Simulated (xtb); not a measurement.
# triplet CH5BOSSi: GFN1-xTB

Aim: a structure relaxation of triplet CH5BOSSi. 

The calculation is run with xtb 6.7.1.

2 further runs of the same task are left out: 2 set aside as unsound or not needed.

**1. The system as given**

CH5BOSSi has 10 atoms, charge 0, and is taken as a triplet. SMILES of the parent species: `BC1(S)O[SiH2]1`. The shape was relaxed beforehand at GFN2-xTB. This is one conformer, not always the lowest. The run starts from this shape.

Bond lengths: B1–C2 1.499 Å, C2–S3 1.801 Å, C2–O4 1.468 Å, C2–Si5 1.921 Å, O4–Si5 1.614 Å, B1–H6 1.168 Å, B1–H7 1.167 Å, S3–H8 1.334 Å, Si5–H9 1.446 Å, Si5–H10 1.443 Å. Some angles: B1–C2–S3 123.7°, B1–C2–O4 121.5°, B1–C2–Si5 114.7°, S3–C2–O4 111.3°, S3–C2–Si5 110.4°, O4–C2–Si5 54.9°, C2–O4–Si5 76.9°, C2–Si5–O4 48.1°, C2–B1–H6 118.7°, C2–B1–H7 119.3°.

**2. A geometry optimisation at GFN1-xTB**

input.sdf reads:

```

     RDKit          3D

 10 10  0  0  0  0  0  0  0  0999 V2000
   -0.8845   -0.0334   -1.2471 B   0  0  0  0  0  0  0  0  0  0  0  0
   -0.1236   -0.3614    0.0026 C   0  0  1  0  0  0  0  0  0  0  0  0
   -0.8435   -1.2128    1.4176 S   0  0  0  0  0  0  0  0  0  0  0  0
    1.3406   -0.4708    0.0028 O   0  0  0  0  0  0  0  0  0  0  0  0
    1.0855    1.0100    0.5908 Si  0  0  0  0  0  4  0  0  0  0  0  0
   -2.0506   -0.0925   -1.2252 H   0  0  0  0  0  0  0  0  0  0  0  0
   -0.3010    0.3123   -2.1968 H   0  0  0  0  0  0  0  0  0  0  0  0
   -0.6844   -2.4500    0.9441 H   0  0  0  0  0  0  0  0  0  0  0  0
    1.1731    1.1494    2.0272 H   0  0  0  0  0  0  0  0  0  0  0  0
    1.3715    2.0981   -0.3132 H   0  0  0  0  0  0  0  0  0  0  0  0
  2  1  1  0
  2  3  1  1
  4  2  1  0
  5  4  1  0
  5  2  1  0
  6  1  1  0
  7  1  1  0
  8  3  1  0
  9  5  1  0
 10  5  1  0
M  END
$$$$
```

On the command line:

```
xtb input.sdf --opt normal -u 2 --gfn 1 --wbo -P 1 > xtb.out
```

The log of the run:

```text
* xtb version 6.7.1
   ID    Z sym.   atoms
    1    5 B      1
    2    6 C      2
    3   16 S      3
    4    8 O      4
    5   14 Si     5
    6    1 H      6-10

           -------------------------------------------------
          |                Calculation Setup                |
           -------------------------------------------------

          program call               : xtb input.sdf --opt normal -u 2 --gfn 1 --wbo -P 1
          coordinate file            : input.sdf
          omp threads                :                     1

           -------------------------------------------------
          |                 G F N 1 - x T B                 |
           -------------------------------------------------

      * Hamiltonian:
        H0-scaling (s, p, d)           1.850000    2.250000    2.000000
        zeta-weighting                 0.000000
      * Dispersion:
        s8                             2.400000
        a1                             0.630000
        a2                             5.000000
        s9                             0.000000
      * Repulsion:
        kExp                           1.500000
        rExp                           1.000000
      * Coulomb:
        alpha                          2.000000
        third order                    atomic
        anisotropic                    false
      * Halogen bond correction:
        rad-scale                      1.300000
        damping                        0.440000

          ...................................................
          :                      SETUP                      :
          :.................................................:
          :  # basis functions                  42          :
          :  # atomic orbitals                  40          :
          :  # shells                           22          :
          :  # electrons                        28          :
          :  # halogen bonds                     0          :
          :  max. iterations                   250          :
          :  Hamiltonian                  GFN1-xTB          :
          :  restarted?                      false          :
          :  GBSA solvation                  false          :
          :  PC potential                    false          :
          :  electronic temp.          300.0000000     K    :
          :  accuracy                    1.0000000          :
          :  -> integral cutoff          0.2500000E+02      :
          :  -> integral neglect         0.1000000E-07      :
          :  -> SCF convergence          0.1000000E-05 Eh   :
          :  -> wf. convergence          0.2000000E-04 e    :
          :  Broyden damping             0.4000000          :
          :  net charge                          0          :
          :  unpaired electrons                  2          :
          ...................................................

 iter      E             dE          RMSdq      gap      omega  full diag
   1    -16.3256611 -0.163257E+02  0.781E+00    1.28       0.0  T
   2    -16.4047322 -0.790711E-01  0.425E+00    0.79       1.0  T
   3    -16.4045628  0.169403E-03  0.147E+00    0.88       1.0  T
[... 8 lines of this table left out ...]
  12    -16.4070296 -0.797620E-10  0.701E-05    0.85     451.3  T

   *** convergence criteria satisfied after 12 iterations ***

         #    Occupation            Energy/Eh            Energy/eV
      -------------------------------------------------------------
         1        2.0000           -0.8943175             -24.3356
       ...           ...                  ...                  ...
         9        2.0000           -0.5167641             -14.0619
        10        2.0000           -0.4808424             -13.0844
        11        2.0000           -0.4630215             -12.5995
[... 8 lines of this table left out ...]
        20                         -0.1524241              -4.1477
       ...                                ...                  ...
        40                          1.4895544              40.5328
      -------------------------------------------------------------
                  HL-Gap            0.0312070 Eh            0.8492 eV
             Fermi-level           -0.3289021 Eh           -8.9499 eV

 transition dipole moment (au) for excitation:          14          15
     X       Y       Z
  -0.5957  -0.4539  -0.7644  total (au/Debye):    1.070   2.720
 dE (eV)             :    4.578
 oscillator strength :  0.18164E+00

 SCC (total)                   0 d,  0 h,  0 min,  0.010 sec
 SCC setup                      ...        0 min,  0.000 sec (  0.599%)
 Dispersion                     ...        0 min,  0.000 sec (  0.441%)
 classical contributions        ...        0 min,  0.000 sec (  0.062%)
 integral evaluation            ...        0 min,  0.002 sec ( 16.687%)
 iterations                     ...        0 min,  0.003 sec ( 29.826%)
 molecular gradient             ...        0 min,  0.003 sec ( 28.554%)
 printout                       ...        0 min,  0.002 sec ( 23.731%)

[... 35 lines left out ...]
          :   energy convergence         0.5000000E-05 Eh   :
[... 27 lines left out ...]
 * total energy  :   -16.2867320 Eh     change       -0.3809220E-10 Eh
[... 33 lines left out ...]
 * total energy  :   -16.3190346 Eh     change       -0.1481994E-01 Eh
[... 33 lines left out ...]
 * total energy  :   -16.3401130 Eh     change       -0.1161315E-01 Eh
[... 33 lines left out ...]
 * total energy  :   -16.3504028 Eh     change       -0.1853723E-02 Eh
[... 33 lines left out ...]
 * total energy  :   -16.3606119 Eh     change       -0.4592711E-02 Eh
[... 33 lines left out ...]
 * total energy  :   -16.3740703 Eh     change       -0.6149601E-02 Eh
[... 33 lines left out ...]
 * total energy  :   -16.3819809 Eh     change       -0.3501354E-02 Eh
[... 33 lines left out ...]
 * total energy  :   -16.3867758 Eh     change       -0.1422838E-02 Eh
[... 33 lines left out ...]
 * total energy  :   -16.3892099 Eh     change       -0.6750309E-03 Eh
[... 33 lines left out ...]
 * total energy  :   -16.3909769 Eh     change       -0.2450669E-03 Eh
[... 44 lines left out ...]
 * total energy  :   -16.3920951 Eh     change       -0.3349467E-03 Eh
[... 37 lines left out ...]
 * total energy  :   -16.3938575 Eh     change       -0.2015834E-03 Eh
[... 37 lines left out ...]
 * total energy  :   -16.3946734 Eh     change       -0.2076975E-03 Eh
[... 37 lines left out ...]
 * total energy  :   -16.3951901 Eh     change       -0.1270106E-03 Eh
[... 36 lines left out ...]
 * total energy  :   -16.3953273 Eh     change       -0.3716888E-04 Eh
[... 35 lines left out ...]
 * total energy  :   -16.3953616 Eh     change       -0.1468285E-04 Eh
[... 35 lines left out ...]
 * total energy  :   -16.3954000 Eh     change       -0.2199779E-04 Eh
[... 34 lines left out ...]
 * total energy  :   -16.3954435 Eh     change       -0.2479226E-04 Eh
[... 36 lines left out ...]
 * total energy  :   -16.3953957 Eh     change        0.8565199E-04 Eh
[... 36 lines left out ...]
 * total energy  :   -16.3956316 Eh     change       -0.5295049E-04 Eh
[... 37 lines left out ...]
 * total energy  :   -16.3957435 Eh     change       -0.1805609E-03 Eh
[... 47 lines left out ...]
 * total energy  :   -16.3957807 Eh     change        0.2761044E-05 Eh
[... 37 lines left out ...]
 * total energy  :   -16.3960892 Eh     change       -0.5892482E-04 Eh
[... 34 lines left out ...]
 * total energy  :   -16.3961365 Eh     change       -0.2485324E-04 Eh
[... 35 lines left out ...]
 * total energy  :   -16.3961862 Eh     change       -0.1818959E-04 Eh
[... 34 lines left out ...]
 * total energy  :   -16.3962468 Eh     change       -0.3769627E-04 Eh
[... 34 lines left out ...]
 * total energy  :   -16.3963308 Eh     change       -0.4118822E-04 Eh
[... 36 lines left out ...]
 * total energy  :   -16.3964060 Eh     change       -0.2661393E-04 Eh
[... 35 lines left out ...]
 * total energy  :   -16.3964528 Eh     change       -0.2060630E-04 Eh
[... 36 lines left out ...]
 * total energy  :   -16.3964738 Eh     change       -0.9613628E-05 Eh
[... 22 lines left out ...]
   *** GEOMETRY OPTIMIZATION CONVERGED AFTER 60 ITERATIONS ***
[... 18 lines left out ...]
 final structure:
[... 67 lines left out ...]
          :  -> SCF convergence          0.1000000E-05 Eh   :
[... 11 lines left out ...]
   *** convergence criteria satisfied after 3 iterations ***
[... 16 lines left out ...]
 transition dipole moment (au) for excitation:          14          15
     X       Y       Z
  -0.0363   0.1074   0.0611  total (au/Debye):    0.129   0.327
 dE (eV)             :    0.935
 oscillator strength :  0.53731E-03

 SCC (total)                   0 d,  0 h,  0 min,  0.007 sec
 SCC setup                      ...        0 min,  0.000 sec (  0.539%)
 Dispersion                     ...        0 min,  0.000 sec (  0.200%)
 classical contributions        ...        0 min,  0.000 sec (  0.077%)
 integral evaluation            ...        0 min,  0.002 sec ( 21.572%)
 iterations                     ...        0 min,  0.001 sec (  8.729%)
 molecular gradient             ...        0 min,  0.003 sec ( 37.390%)
 printout                       ...        0 min,  0.002 sec ( 31.355%)

         :::::::::::::::::::::::::::::::::::::::::::::::::::::
         ::                     SUMMARY                     ::
         :::::::::::::::::::::::::::::::::::::::::::::::::::::
         :: total energy             -16.396476116618 Eh    ::
         :: gradient norm              0.000473080619 Eh/a0 ::
         :: HOMO-LUMO gap              3.159258551685 eV    ::
         ::.................................................::
         :: SCC energy               -16.512495927441 Eh    ::
         :: -> electrostatic           0.029062771958 Eh    ::
         :: repulsion energy           0.119937915798 Eh    ::
         :: dispersion energy         -0.003918104975 Eh    ::
         :: halogen bond corr.         0.000000000000 Eh    ::
         :: add. restraining           0.000000000000 Eh    ::
         :: total charge               0.000000000000 e     ::
         :::::::::::::::::::::::::::::::::::::::::::::::::::::

           -------------------------------------------------
          |                Property Printout                |
           -------------------------------------------------

    * Orbital Energies and Occupations

         #    Occupation            Energy/Eh            Energy/eV
      -------------------------------------------------------------
         1        2.0000           -0.8926717             -24.2908
       ...           ...                  ...                  ...
         3        2.0000           -0.6828037             -18.5800
         4        2.0000           -0.6073425             -16.5266
         5        2.0000           -0.5942063             -16.1692
[... 20 lines of this table left out ...]
        26                         -0.0480454              -1.3074
       ...                                ...                  ...
        40                          1.3377235              36.4013
      -------------------------------------------------------------
                  HL-Gap            0.1161006 Eh            3.1593 eV
             Fermi-level           -0.3302884 Eh           -8.9876 eV

  Mulliken/CM5 charges         n(s)   n(p)   n(d)
     1      0.07160 -0.21442   0.993  1.936  0.000
     2      0.23982  0.34844   1.073  2.688  0.000
     3     -0.11018 -0.18541   1.912  4.188  0.011
[... 6 lines of this table left out ...]
    10     -0.05764  0.02996   1.058  0.000  0.000

Wiberg/Mayer (AO) data.
largest (>0.10) Wiberg bond orders for each atom

 ---------------------------------------------------------------------------
     #   Z sym  total        # sym  WBO       # sym  WBO       # sym  WBO
 ---------------------------------------------------------------------------
     1   5      3.391 --     2      1.319     6      0.969     7      0.967
     2   6      3.645 --     1      1.319     3      1.230     4      1.033
     3  16      2.358 --     2      1.230     8      0.961
[... 6 lines of this table left out ...]
    10   1      1.007 --     5      0.961
 ---------------------------------------------------------------------------

Topologies differ in total number of bonds
Writing corrected topology to xtbtopo.sdf

 dipole moment from electron density (au)
     X       Y       Z
   0.2423  -0.1911   1.2169  total (Debye):    3.191

           -------------------------------------------------
          |                Geometry Summary                 |
           -------------------------------------------------

      molecular mass/u    :      104.0111587
   center of mass at/Å    :       -0.1178389      -0.2879545       0.4899671
  moments of inertia/u·Å² :        0.8452874E+02   0.2934777E+03   0.3725019E+03
rotational constants/cm⁻¹ :        0.1994308E+00   0.5744094E-01   0.4525516E-01

 * 9 selected distances

     #   Z          #   Z                                           value/Å
     1   5          2   6                                         1.4940856
     2   6          3  16                                         1.7322009 (max)
     2   6          4   8                                         1.3529031
     4   8          5  14                                         1.6316892
     1   5          6   1                                         1.1834230
     1   5          7   1                                         1.1827186 (min)
     3  16          8   1                                         1.3268388
     5  14          9   1                                         1.4652869
     5  14         10   1                                         1.4663196

 * 7 distinct bonds (by element types)

   Z      Z             #   av. dist./Å        max./Å        min./Å
   1 H    5 B           2     1.1830708     1.1834230     1.1827186
   5 B    6 C           1     1.4940856     1.4940856     1.4940856
   6 C    8 O           1     1.3529031     1.3529031     1.3529031
   1 H   14 Si          2     1.4658032     1.4663196     1.4652869
   8 O   14 Si          1     1.6316892     1.6316892     1.6316892
   1 H   16 S           1     1.3268388     1.3268388     1.3268388
   6 C   16 S           1     1.7322009     1.7322009     1.7322009

optimized geometry written to: xtbopt.sdf

           -------------------------------------------------
          | TOTAL ENERGY              -16.396476116618 Eh   |
          | GRADIENT NORM               0.000473080619 Eh/α |
          | HOMO-LUMO GAP               3.159258551685 eV   |
           -------------------------------------------------

------------------------------------------------------------------------
------------------------------------------------------------------------
 total:
 * wall-time:     0 d,  0 h,  0 min,  0.371 sec
 *  cpu-time:     0 d,  0 h,  0 min,  0.371 sec
 * ratio c/w:     1.000 speedup
 SCF:
 * wall-time:     0 d,  0 h,  0 min,  0.010 sec
 *  cpu-time:     0 d,  0 h,  0 min,  0.010 sec
 * ratio c/w:     0.998 speedup
 ANC optimizer:
 * wall-time:     0 d,  0 h,  0 min,  0.357 sec
 *  cpu-time:     0 d,  0 h,  0 min,  0.356 sec
 * ratio c/w:     1.000 speedup
```

Standard error:

```text
normal termination of xtb
```

It took 0.38 s on 1 thread of Arm Neoverse V2, shared host.

Step by step:

```csv
step,energy from the first frame kept (eV)
0,0.0000
3,-1.1366
6,-1.7326
9,-2.2093
12,-2.5919
15,-2.7702
18,-2.8366
21,-2.9095
24,-2.9372
27,-2.9540
30,-2.9560
33,-2.9575
36,-2.9569
39,-2.9614
42,-2.9674
45,-2.9764
48,-2.9784
51,-2.9812
54,-2.9844
57,-2.9860
59,-2.9863
```

After the run. Bond lengths: B1–C2 1.494 Å, C2–S3 1.732 Å, C2–O4 1.353 Å, O4–Si5 1.632 Å, B1–H6 1.183 Å, B1–H7 1.183 Å, S3–H8 1.327 Å, Si5–H9 1.465 Å, Si5–H10 1.466 Å. Some angles: B1–C2–S3 121.7°, B1–C2–O4 122.7°, S3–C2–O4 115.5°, C2–O4–Si5 177.0°, C2–B1–H6 119.2°, C2–B1–H7 119.7°, C2–S3–H8 97.2°, O4–Si5–H9 104.5°, O4–Si5–H10 104.5°, H6–B1–H7 121.1°.

**3. Outcome**

At GFN1-xTB:

```
                   quantity          value
    total energy at the end   -16.39648 Eh
              dipole moment         3.19 D
HOMO energy (partly filled)       -8.72 eV
                LUMO energy       -5.56 eV
          dispersion energy  -10.29 kJ/mol
```

In words: At the final geometry: Bond lengths: B1–C2 1.494 Å, C2–S3 1.732 Å, C2–O4 1.353 Å, O4–Si5 1.632 Å, B1–H6 1.183 Å, B1–H7 1.183 Å, S3–H8 1.327 Å, Si5–H9 1.465 Å, Si5–H10 1.466 Å. Some angles: B1–C2–S3 121.7°, B1–C2–O4 122.7°, S3–C2–O4 115.5°, C2–O4–Si5 177.0°, C2–B1–H6 119.2°, C2–B1–H7 119.7°, C2–S3–H8 97.2°, O4–Si5–H9 104.5°, O4–Si5–H10 104.5°, H6–B1–H7 121.1°. The optimisation took 60 steps and changed the energy by -2.986 eV. Bonds broke or formed on the way. Mulliken charges run from -0.36 on O4 to +0.29 on Si5.
